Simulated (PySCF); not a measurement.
**CH10BNSi2: a tour of settings**

Which settings matter for CH10BNSi2 (`CBN([SiH3])[SiH3]`), and how do bad ones show?

The runs use PySCF 2.14.0, with density-fitted response routines of our own; the level of theory stands in each step. All values are computed, except where a source is named. Atoms count from 0, in the outputs and in this text.

### Step 1. The starting structure

15 atoms, charge 0, multiplicity 1; geometry from: GFN2-xTB.

Bonds of the start (Å): C0–B1 1.58, B1–N2 1.41, N2–Si3 1.76, N2–Si4 1.76, C0–H5 1.09, C0–H6 1.09, C0–H7 1.09, B1–H8 1.18, Si3–H9 1.46, Si3–H10 1.46, Si3–H11 1.47, Si4–H12 1.46, Si4–H13 1.46, Si4–H14 1.46.

### Step 2. Spin-spin couplings: HF/3-21G

The job: settings as JSON, then the geometry in Å.

```
{"job": {"kind": "j", "xc": "HF", "basis": "3-21G"}, "charge": 0, "multiplicity": 1}
C      2.157210     0.404906    -0.106111
B      0.956244    -0.591865     0.144249
N     -0.404485    -0.216168     0.051892
Si    -0.879016     1.422103    -0.372487
Si    -1.606837    -1.462694     0.362963
H      2.552522     0.739982     0.853467
H      1.891174     1.295095    -0.670983
H      2.983618    -0.084427    -0.619641
H      1.198204    -1.703670     0.449382
H     -0.295804     2.350813     0.598689
H     -2.338460     1.491299    -0.308469
H     -0.428351     1.713735    -1.736908
H     -1.495627    -2.490480    -0.675063
H     -2.927167    -0.837116     0.313175
H     -1.367638    -2.023524     1.693933
```

Method: HF/3-21G indirect spin-spin coupling, non-relativistic, gas phase.

Command:

```sh
OMP_NUM_THREADS=1 python probes_run.py task.json out
```

This one command runs all jobs of the session in turn.

Output:

```text
final grid: 110984 points
cycle   1  E = -696.9677589476  dE = -1.501e-02  |g| = 3.433e-01  |ddm| = 3.173e+00
cycle   2  E = -697.0122812882  dE = -4.452e-02  |g| = 1.031e-01  |ddm| = 5.509e-01
cycle   3  E = -697.0156148525  dE = -3.334e-03  |g| = 5.580e-02  |ddm| = 1.715e-01
cycle   4  E = -697.0163556470  dE = -7.408e-04  |g| = 4.744e-03  |ddm| = 6.211e-02
cycle   5  E = -697.0163663667  dE = -1.072e-05  |g| = 1.104e-03  |ddm| = 1.220e-02
cycle   6  E = -697.0163670471  dE = -6.803e-07  |g| = 2.706e-04  |ddm| = 2.917e-03
cycle   7  E = -697.0163670903  dE = -4.323e-08  |g| = 8.355e-05  |ddm| = 6.195e-04
cycle   8  E = -697.0163670956  dE = -5.274e-09  |g| = 1.863e-05  |ddm| = 2.409e-04
cycle   9  E = -697.0163670958  dE = -2.460e-10  |g| = 4.651e-06  |ddm| = 5.090e-05
converged SCF energy = -697.0163670958

Indirect spin-spin couplings (Hz)
  i      j    bonds     total        FC       PSO       DSO        SD
  0 C    1 B    1     49.790    50.178    -0.881     0.212     0.280
  0 C    2 N    2      0.409     0.253     0.175    -0.010    -0.008
  0 C    3 Si   3     -2.831    -2.778    -0.038    -0.010    -0.005
  0 C    4 Si   3     -3.196    -3.117    -0.075     0.041    -0.045
  0 C    5 H    1    110.098   107.731     1.658     0.709         -
  0 C    6 H    1    113.592   111.265     1.564     0.763         -
  0 C    7 H    1    115.011   112.785     1.551     0.675         -
  0 C    8 H    2      4.594     4.793    -0.092    -0.107         -
  0 C    9 H    4      0.376     0.265    -0.021     0.131         -
  0 C   10 H    4      0.960     1.259     0.042    -0.341         -
  0 C   11 H    4      0.456     0.401    -0.031     0.085         -
  0 C   12 H    4     -0.426    -0.338     0.057    -0.145         -
  0 C   13 H    4      0.952     1.150     0.063    -0.261         -
  0 C   14 H    4     -0.387    -0.307     0.059    -0.139         -
  1 B    2 N    1    -19.860   -21.662     2.012    -0.132    -0.077
  1 B    3 Si   2      2.696     2.698    -0.049     0.031     0.016
  1 B    4 Si   2      3.175     3.163    -0.028     0.021     0.020
  1 B    5 H    2     -6.144    -6.243     0.038    -0.080     0.142
  1 B    6 H    2     -7.987    -7.777    -0.121    -0.159     0.069
  1 B    7 H    2     -7.876    -7.691    -0.130    -0.145     0.091
  1 B    8 H    1     95.350    95.233    -1.046     1.124     0.039
  1 B    9 H    3      0.494     0.640    -0.079    -0.054    -0.013
  1 B   10 H    3      2.656     3.166     0.068    -0.581     0.003
  1 B   11 H    3      0.407     0.575    -0.069    -0.087    -0.012
  1 B   12 H    3      0.572     0.688    -0.066    -0.031    -0.019
  1 B   13 H    3      3.386     3.917     0.055    -0.586    -0.001
  1 B   14 H    3      1.115     1.204    -0.083     0.017    -0.022
  2 N    3 Si   1     14.802    15.632    -1.227     0.051     0.346
  2 N    4 Si   1     14.724    15.451    -1.143     0.050     0.365
  2 N    5 H    3     -1.395    -1.461     0.023     0.035     0.007
  2 N    6 H    3     -1.701    -1.752     0.099    -0.055     0.007
  2 N    7 H    3     -2.626    -2.738     0.020     0.092    -0.001
  2 N    8 H    2     -0.757    -1.181     0.447    -0.020    -0.003
  2 N    9 H    2     -1.786    -1.819    -0.021     0.043     0.011
  2 N   10 H    2     -2.015    -2.050    -0.005     0.034     0.005
  2 N   11 H    2     -1.749    -1.774    -0.028     0.044     0.009
  2 N   12 H    2     -2.331    -2.362    -0.028     0.046     0.013
  2 N   13 H    2     -2.064    -2.098    -0.008     0.038     0.004
  2 N   14 H    2     -1.955    -1.998    -0.017     0.047     0.012
  3 Si   4 Si   2     -1.168    -0.944    -0.168    -0.018    -0.038
  3 Si   5 H    4      0.477     0.439    -0.071     0.066     0.043
  3 Si   6 H    4      0.234     0.392    -0.007    -0.223     0.071
  3 Si   7 H    4      0.309     0.220    -0.118     0.178     0.028
  3 Si   8 H    3     -6.146    -6.214    -0.168     0.266    -0.030
  3 Si   9 H    1   -150.871  -151.592     0.955    -0.315     0.081
  3 Si  10 H    1   -144.607  -145.314     0.922    -0.321     0.106
  3 Si  11 H    1   -149.762  -150.478     0.946    -0.314     0.084
  3 Si  12 H    3     -0.813    -0.944    -0.065     0.203    -0.007
  3 Si  13 H    3     -2.468    -2.446    -0.026    -0.068     0.072
  3 Si  14 H    3     -1.555    -1.697    -0.071     0.229    -0.016
  4 Si   5 H    4      0.765     0.726    -0.103     0.157    -0.014
  4 Si   6 H    4      0.599     0.618    -0.131     0.183    -0.071
  4 Si   7 H    4      0.176     0.122    -0.108     0.164    -0.002
  4 Si   8 H    3     -4.415    -4.289    -0.075    -0.074     0.024
  4 Si   9 H    3     -1.688    -1.825    -0.071     0.225    -0.016
  4 Si  10 H    3     -2.742    -2.720    -0.026    -0.068     0.072
  4 Si  11 H    3     -1.187    -1.317    -0.067     0.205    -0.008
  4 Si  12 H    1   -150.389  -151.158     0.983    -0.295     0.080
  4 Si  13 H    1   -143.088  -143.818     0.946    -0.312     0.096
  4 Si  14 H    1   -151.702  -152.474     0.986    -0.295     0.081
  5 H    6 H    2    -27.365   -26.266     1.063    -2.162         -
  5 H    7 H    2    -30.108   -28.921     1.118    -2.305         -
  5 H    8 H    3     -0.450    -0.074     0.286    -0.662         -
  5 H    9 H    5      0.422    -0.083    -0.175     0.680         -
  5 H   10 H    5     -1.157    -0.178     0.217    -1.196         -
  5 H   11 H    5     -0.794    -0.343     0.247    -0.698         -
  5 H   12 H    5     -0.357     0.231     0.279    -0.866         -
  5 H   13 H    5     -0.794    -0.095     0.223    -0.923         -
  6 H    7 H    2    -24.599   -23.334     1.052    -2.316         -
  6 H    8 H    3      6.031     7.250     0.663    -1.881         -
  6 H    9 H    5      1.399     0.424    -0.416     1.391         -
  6 H   10 H    5     -1.455    -0.194     0.090    -1.351         -
  6 H   11 H    5      0.772    -0.584    -0.547     1.902         -
  6 H   12 H    5     -0.494    -0.030     0.206    -0.670         -
  6 H   13 H    5     -0.813    -0.135     0.205    -0.883         -
  6 H   14 H    5     -0.376     0.235     0.281    -0.892         -
  7 H    8 H    3      2.733     2.784     0.041    -0.092         -
  7 H    9 H    5     -0.631    -0.103     0.370    -0.897         -
  7 H   10 H    5     -0.900     0.121     0.309    -1.331         -
  7 H   11 H    5      0.167     0.333     0.162    -0.328         -
  7 H   13 H    5     -0.865    -0.085     0.270    -1.049         -
  7 H   14 H    5     -0.495    -0.071     0.237    -0.662         -
  8 H    9 H    4     -1.343    -0.653     0.301    -0.991         -
  8 H   10 H    4     -0.824     0.231     0.325    -1.379         -
  8 H   11 H    4     -1.375    -0.659     0.297    -1.013         -
  8 H   12 H    4      0.197    -0.160    -0.208     0.565         -
  8 H   13 H    4     -0.335     1.143     0.220    -1.699         -
  8 H   14 H    4      0.469    -0.125    -0.277     0.870         -
  9 H   10 H    2     -2.097    -0.389     0.053    -1.761         -
  9 H   11 H    2      1.176     3.007     0.084    -1.916         -
  9 H   12 H    4     -0.287     0.935     0.257    -1.478         -
  9 H   13 H    4     -0.441     0.250     0.096    -0.786         -
  9 H   14 H    4     -0.834    -0.300     0.108    -0.642         -
 10 H   11 H    2     -1.683     0.019     0.058    -1.760         -
 10 H   12 H    4     -0.519     0.131     0.095    -0.745         -
 10 H   13 H    4      1.057    -0.667    -0.345     2.069         -
 10 H   14 H    4     -0.448     0.290     0.109    -0.846         -
 11 H   12 H    4     -0.785    -0.385     0.072    -0.471         -
 11 H   13 H    4     -0.595     0.077     0.094    -0.765         -
 11 H   14 H    4     -0.313     0.908     0.256    -1.476         -
 12 H   13 H    2     -1.371     0.388     0.078    -1.837         -
 12 H   14 H    2      1.624     3.481     0.113    -1.971         -
 13 H   14 H    2     -2.184    -0.424     0.069    -1.829         -
```

It took 7.6 s on 1 thread of Intel Xeon Platinum 8175M at 2.50GHz, shared host; peak memory 0.45 GiB.

The basis is not made for couplings: without tight functions at the nuclei these values are rough.

Beyond four bonds or across contacts, the largest of 1 Hz or more: H6–H10 -1.5 Hz, H6–H9 1.4 Hz, H5–H10 -1.2 Hz.

Couplings of 1 Hz or more over one to four bonds, nine at most for each number, with means over like pairs (isotopes 11B, 13C, 1H, 15N, 29Si):

| pair | bonds | J (Hz) | Fermi contact (Hz) |
| --- | --- | --- | --- |
| Si3–H9 | 1 | -148.4 | -149.1 |
| C0–H5 | 1 | 112.9 | 110.6 |
| B1–H8 | 1 | 95.3 | 95.2 |
| C0–B1 | 1 | 49.8 | 50.2 |
| B1–N2 | 1 | -19.9 | -21.7 |
| N2–Si3 | 1 | 14.8 | 15.5 |
| H5–H6 | 2 | -27.4 | -26.2 |
| B1–H5 | 2 | -7.3 | -7.2 |
| C0–H8 | 2 | 4.6 | 4.8 |
| B1–Si3 | 2 | 2.9 | 2.9 |
| N2–H9 | 2 | -2.0 | -2.0 |
| Si3–Si4 | 2 | -1.2 | -0.9 |
| Si3–H8 | 3 | -5.3 | -5.3 |
| C0–Si3 | 3 | -3.0 | -2.9 |
| H5–H8 | 3 | 2.8 | 3.3 |
| N2–H5 | 3 | -1.9 | -2.0 |
| Si3–H12 | 3 | -1.7 | -1.8 |
| B1–H9 | 3 | 1.4 | 1.7 |

Means hide unlike values in this fixed geometry: H5–H8 from -0.5 to 6.0 Hz. They hold only if the pairs exchange fast.

The spin-dipole term was solved for some atoms only; pairs without it lack that part.

Quadrupole couplings from the field gradients of the same density:

| atom | isotope | eQq/h (MHz) | η |
| --- | --- | --- | --- |
| B1 | 11B | 3.542 | 0.27 |
| N2 | 14N | -1.868 | 0.49 |

### Step 3. Shielding tensors: B3LPY/pcSseg-1

Settings changed since step 2:

```diff
@@ -1,2 +1,2 @@
-{"job": {"kind": "j", "xc": "HF", "basis": "3-21G"}, "charge": 0, "multiplicity": 1}
+{"job": {"kind": "nmr", "xc": "B3LPY", "basis": "pcSseg-1", "pop": false, "scf": {"guess": "random", "max_cycle": 90}}, "charge": 0, "multiplicity": 1}
 C      2.157210     0.404906    -0.106111
```

Method: B3LPY/pcSseg-1.

Output:

```text
KeyError: "LibXCFunctional: name 'B3LPY' not found."
```

Wall time 0.51 s (1 thread of Intel Xeon Platinum 8175M at 2.50GHz, shared host); peak memory 0.4 GiB.

Why it failed: No functional is called B3LPY: the name is misspelt. Cure: type the name correctly.

### Step 4. Shielding tensors: PBE0/6-31G*

Settings changed since step 3:

```diff
@@ -1,2 +1,2 @@
-{"job": {"kind": "nmr", "xc": "B3LPY", "basis": "pcSseg-1", "pop": false, "scf": {"guess": "random", "max_cycle": 90}}, "charge": 0, "multiplicity": 1}
+{"job": {"kind": "nmr", "xc": "PBE0", "basis": "6-31G*", "pop": false, "gauge": [0, 0, 50], "scf": {"max_cycle": 68}}, "charge": 0, "multiplicity": 1}
 C      2.157210     0.404906    -0.106111
```

Method: common gauge origin PBE0/6-31G* NMR shielding, non-relativistic, gas phase.

Output:

```text
final grid: 110984 points
cycle   1  E = -702.2706960902  dE =  1.332e-01  |g| = 4.661e-01  |ddm| = 3.231e+00
cycle   2  E = -702.2328466388  dE =  3.785e-02  |g| = 6.123e-01  |ddm| = 9.102e-01
cycle   3  E = -702.3223428538  dE = -8.950e-02  |g| = 8.760e-02  |ddm| = 5.641e-01
cycle   4  E = -702.3240304051  dE = -1.688e-03  |g| = 2.582e-02  |ddm| = 8.854e-02
cycle   5  E = -702.3242039513  dE = -1.735e-04  |g| = 2.604e-03  |ddm| = 2.486e-02
cycle   6  E = -702.3242061103  dE = -2.159e-06  |g| = 4.757e-04  |ddm| = 4.242e-03
cycle   7  E = -702.3242061853  dE = -7.499e-08  |g| = 7.336e-05  |ddm| = 7.297e-04
cycle   8  E = -702.3242061871  dE = -1.781e-09  |g| = 1.690e-05  |ddm| = 1.290e-04
cycle   9  E = -702.3242061872  dE = -1.016e-10  |g| = 3.072e-06  |ddm| = 3.077e-05
converged SCF energy = -702.3242061872

GIAO shielding tensors (ppm)
atom      isotropic    diamagn.    paramagn.     s11        s22        s33       span
  0 C      179.058     209.969     -30.911   -423.529    212.775    747.929   1171.458
  1 B      292.363     693.494    -401.131   -836.952    348.973   1365.067   2202.019
  2 N      418.588     656.703    -238.115   -285.630    250.820   1290.573   1576.203
  3 Si       5.404     469.779    -464.375  -1503.046   -109.179   1628.438   3131.484
  4 Si     743.230    1321.911    -578.681   -891.057    816.264   2304.484   3195.541
  5 H     1234.876    2777.422   -1542.546   -350.004   1846.830   2207.802   2557.806
  6 H     -742.333   -1721.323     978.991  -1706.118  -1227.806    706.926   2413.044
  7 H     -654.986   -1576.353     921.367  -1833.362  -1006.275    874.680   2708.042
  8 H      430.613     886.790    -456.177   -916.653    608.412   1600.079   2516.733
  9 H     1723.286    2392.353    -669.067   -838.654   2556.875   3451.638   4290.291
 10 H      -42.252    -120.574      78.322  -2182.146   -104.694   2160.083   4342.229
 11 H    -2611.425   -3758.013    1146.588  -4146.070  -3938.359    250.154   4396.225
 12 H    -1811.789   -2492.855     681.066  -3499.732  -2738.255    802.619   4302.351
 13 H       43.387     121.288     -77.901  -2062.517    -18.470   2211.148   4273.665
 14 H     2537.872    3608.506   -1070.634   -211.339   3775.773   4049.183   4260.522
```

Run time: 8 s. Hardware: 1 thread of Intel Xeon Platinum 8175M at 2.50GHz, shared host; peak memory 0.56 GiB.

It converged, yet the result is unsound: a common gauge origin replaces GIAOs, so the shieldings depend on where the origin lies.

(Part 1 of 2 ends here.)
